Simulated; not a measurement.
# TiBeB: the cost of one run

Method: DFT PBE, scalar-relativistic, plane waves, PAW.

**1. Starting point**

The structure is hexagonal, space group P-6m2 (No. 187). Conventional cell: a = 3.413 Å, b = 3.413 Å, c = 3.496 Å, α = 90.00°, β = 90.00°, γ = 120.00°. Around Zr (site symmetry -6m2) lie 6 Be at 2.63 Å and 6 B at 2.63 Å. Around Be (site symmetry -6m2) lie 3 B at 1.97 Å. B (site symmetry -6m2) has 3 Be at 1.97 Å and 6 Zr at 2.63 Å as nearest neighbours.

Coordinates:

```cif
data_structure
_symmetry_space_group_name_H-M 'P 1'
_symmetry_Int_Tables_number 1
_cell_length_a 3.4133
_cell_length_b 3.4133
_cell_length_c 3.4960
_cell_angle_alpha 90.000
_cell_angle_beta 90.000
_cell_angle_gamma 120.000
_cell_volume 35.27
loop_
_atom_site_label
_atom_site_type_symbol
_atom_site_fract_x
_atom_site_fract_y
_atom_site_fract_z
_atom_site_occupancy
Zr1 Zr 0.00000 0.00000 0.00000 1
Be1 Be 0.33333 0.66667 0.50000 1
B1 B 0.66667 0.33333 0.50000 1
```

The structure comes from the Materials Project (structure only).

**2. One element swapped, cell strained: Zr → Ti, first probe**

What differs from the listed cell: Ti takes all sites of Zr, and lengths are scaled by 0.975 as a first guess of the size; strain xx, yy, zz, yz, xz, xy = -2.6, -2.6, -4.1, +0.0, +0.0, +0.0 %.

input.yaml

```yaml
crystal:
  lattice:
    - [3.2389410815, 0.0, 0.0]
    - [-1.6194705407, 2.8050052579, 0.0]
    - [0.0, 0.0, 3.2663596211]
  atoms:
    - { symbol: Ti, position: [0.0, 0.0, 0.0] }
    - { symbol: Be, position: [0.33333333, 0.66666667, 0.5] }
    - { symbol: B, position: [0.66666667, 0.33333333, 0.5] }
basis:
  ecutwfc: 420
kpoints:
  mp_grid: { grid: [6, 6, 6] }
hamiltonian:
  xc: pbe
scf:
  occupations: { method: gaussian, width: 0.1 }
output:
  forces: true
  stress: true
  eigenvalues: true
```

Started as:

```bash
$ dft run input.yaml --threads 1 --pin off --max-ram 1331MiB --backend cpu --events-out ev --progress --plain --runs-dir out
```

**Question.** How long does this run take on 1 thread of an x86-64 CPU, shared host, and how much memory does it need?

About 2.3 s, with a peak of 0.32 GiB.
